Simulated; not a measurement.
Task: a rigid torsion scan of H3O2PSe, SMILES OP(O)[SeH], with the DFT code, driven from Python. Give the script and its output.

```tsv
atom	x (Å)	y (Å)	z (Å)
O	-0.8581	0.9538	0.1031
P	-0.5388	-0.6640	0.4380
O	1.0176	-0.3030	1.0352
Se	0.2823	-1.0980	-1.6838
H	-1.8386	0.9741	-0.2548
H	0.9107	-0.1041	2.0106
H	1.0860	0.1731	-1.6939
```

`torsion_h3o2pse.py`
```python
"""Energy of H3O2PSe as one group turns about a bond."""

import dft
from ase import Atoms

atoms = Atoms(["O", "P", "O", "Se", "H", "H", "H"], positions=[
    (-0.8581, 0.9538, 0.1031),
    (-0.5388, -0.664, 0.438),
    (1.0176, -0.303, 1.0352),
    (0.2823, -1.098, -1.6838),
    (-1.8386, 0.9741, -0.2548),
    (0.9107, -0.1041, 2.0106),
    (1.086, 0.1731, -1.6939),
])

# start the scan from a relaxed geometry
first = dft.Crystal.molecule_from_ase(atoms).calculation()
first = first.basis(gaussian="def2-SVP")
first = first.functional("pbe0")
first = first.relax(force_tolerance=0.02, max_steps=80)
atoms.positions = first.run().report["positions_ang"]

start = atoms.get_dihedral(0, 1, 2, 5)
energies = {}
for turn in range(0, 360, 40):
    turned = atoms.copy()
    turned.set_dihedral(0, 1, 2, 5, start + turn, indices=[2, 5])
    calc = (
        dft.Crystal.molecule_from_ase(turned).calculation()
        .basis(gaussian="def2-SVP")
        .correlation("MP2")
    )
    energies[round((start + turn) % 360)] = calc.run().report["free_energy_ev"]
floor = min(energies.values())
print("dihedral O0-P1-O2-H5 (deg)   E - E(min) (kJ/mol)")
for angle, e in sorted(energies.items()):
    print(f"{angle:8d} {96.485332 * (e - floor):14.3f}  " + "#" * int(30 * (e - floor) / max(max(energies.values()) - floor, 1e-9)))
```

```console
$ python torsion_h3o2pse.py
dihedral O0-P1-O2-H5 (deg)   E - E(min) (kJ/mol)
       3          4.592  ###########
      43         12.229  ##############################
      83         12.068  #############################
     123          6.160  ###############
     163          2.424  #####
     203          5.949  ##############
     243         11.404  ###########################
     283          7.875  ###################
     323          0.000
```

The scan is rigid and the energies are electronic, in a modest basis. With rigid groups the curve can differ much from the relaxed path, the start wasn't checked as a minimum of this torsion, and equivalent turns needn't return to the same energy. The start is relaxed with a density functional and scanned with the wavefunction method, so it isn't exactly that method's minimum. The whole script took 2.2 min on 1 thread of Arm Neoverse V1, with other jobs on the host, peak memory 0.27 GiB.
